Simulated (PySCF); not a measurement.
**CH6AsCu (Cu(AsH3)Me) at BLYP/def2-TZVP**

What is the vertical ionisation energy of CH6AsCu (Cu(AsH3)Me) at BLYP/def2-TZVP? The job is set up through a Python script.

The calculation is run with PySCF 2.14.0.

### 1 The system as given

The species is CH6AsCu (9 atoms), meant as a singlet with charge 0. SMILES: `[CH3][Cu]<-[AsH3]`. Geometry: a GFN2-xTB relaxation, a rough one for these elements and not checked as a minimum.

Bond lengths: Cu1–As2 2.361 Å, Cu1–C6 1.977 Å, As2–H3 1.483 Å, As2–H4 1.483 Å, As2–H5 1.483 Å, C6–H7 1.094 Å, C6–H8 1.094 Å, C6–H9 1.094 Å. Some angles: As2–Cu1–C6 178.8°, Cu1–As2–H3 122.5°, Cu1–As2–H4 125.5°, Cu1–As2–H5 122.0°, Cu1–C6–H7 113.7°, Cu1–C6–H8 113.7°, Cu1–C6–H9 113.5°, H3–As2–H4 92.7°, H3–As2–H5 92.6°, H4–As2–H5 92.7°.

### 2 The energy at BLYP/def2-TZVP

Input file run.py:

```python
from pyscf import gto, dft

system = gto.Mole()
system.atom = '''
Cu  -0.014390  -0.026230  -0.296590
As  -0.022490  -0.047670   2.064210
H    1.222090  -0.143780   2.864230
H   -0.727810  -1.038110   2.913070
H   -0.525410   1.097870   2.859610
C    0.012160   0.029650  -2.272470
H   -0.983170   0.044180  -2.725340
H    0.518840  -0.825140  -2.729210
H    0.520190   0.909240  -2.677500
'''
system.max_memory = 1860
system.verbose = 3
system.basis = 'def2-tzvp'
system.build()

ks = dft.RKS(system, xc='blyp')
ks.conv_tol = 1e-10
ks.grids.level = 1
ks.kernel()
if not ks.converged:
    ks = ks.newton().run(ks.mo_coeff, ks.mo_occ)

e_tot = ks.e_tot
print(f'total energy: {e_tot:.8f} hartree')
```

On the command line:

```
$ OMP_NUM_THREADS=1 python run.py
```

Standard output:

```text
converged SCF energy = -3918.23353564066
total energy: -3918.23353564 hartree
```

Run time: 16 s. Hardware: 1 thread of Arm Neoverse V1, shared host; peak memory 0.94 GiB.

### 3 The doublet cation at the same level

Input file run.py:

```python
from pyscf import gto, dft

molecule = gto.Mole()
molecule.atom = '''
Cu    -0.027193    -0.049568    -0.560474
As    -0.042500    -0.090083     3.900792
H      2.309415    -0.271705     5.412610
H     -1.375362    -1.961744     5.504904
H     -0.992881     2.074674     5.403880
C      0.022979     0.056030    -4.294346
H     -1.857922     0.083488    -5.150146
H      0.980466    -1.559289    -5.157459
H      0.983017     1.718215    -5.059742
'''
molecule.basis = 'def2-tzvp'
molecule.max_memory = 1860
molecule.verbose = 3
molecule.spin = 1
molecule.charge = 1
molecule.unit = 'bohr'
molecule.build()

calc0 = dft.UKS(molecule)
calc0.xc = 'blyp'
calc0.conv_tol = 1e-10
calc0.grids.level = 1
calc0.kernel()
if not calc0.converged:
    calc0 = calc0.newton().run(calc0.mo_coeff, calc0.mo_occ)

etot = calc0.e_tot
print('Final energy', etot)
```

On the command line:

```
$ OMP_NUM_THREADS=1 python run.py
```

Standard output:

```text
WARN: HOMO -0.011540046023647 >= LUMO -0.0115400460236487

WARN: HOMO -0.513587958612368 >= LUMO -0.513351152743516

WARN: HOMO -0.444800722069966 >= LUMO -0.445105754766992

converged SCF energy = -3917.94065976273  <S^2> = 0.75173826  2S+1 = 2.0017375
Final energy -3917.940659762732
```

Wall time 28 s (1 thread of Arm Neoverse V1, shared host); peak memory 0.95 GiB.

### 4 Summary of results

At BLYP/def2-TZVP:

```
                                          quantity           value
                     singlet CH6AsCu: total energy  -3918.23354 Eh
                    singlet CH6AsCu: dipole moment          4.58 D
                      singlet CH6AsCu: HOMO energy        -4.81 eV
                      singlet CH6AsCu: LUMO energy        -1.19 eV
                    singlet CH6AsCu: HOMO–LUMO gap         3.62 eV
                      doublet cation: total energy  -3917.94066 Eh
doublet cation: HOMO energy (highest over α and β)       -12.10 eV
 doublet cation: LUMO energy (lowest over α and β)       -11.21 eV
                              doublet cation: ⟨S²⟩           0.752
vertical ionisation energy (to the doublet cation)        7.970 eV
```

**Reading.** The vertical ionisation energy comes to 7.97 eV (184 kcal/mol). The negative HOMO energy of the first species, 4.81 eV, lies 3.16 eV below that difference. Mulliken charges (singlet CH6AsCu) run from -0.46 on C6 to +0.31 on As2. Mulliken charges (doublet cation) run from -0.26 on C6 to +0.32 on As2; they depend strongly on the basis.
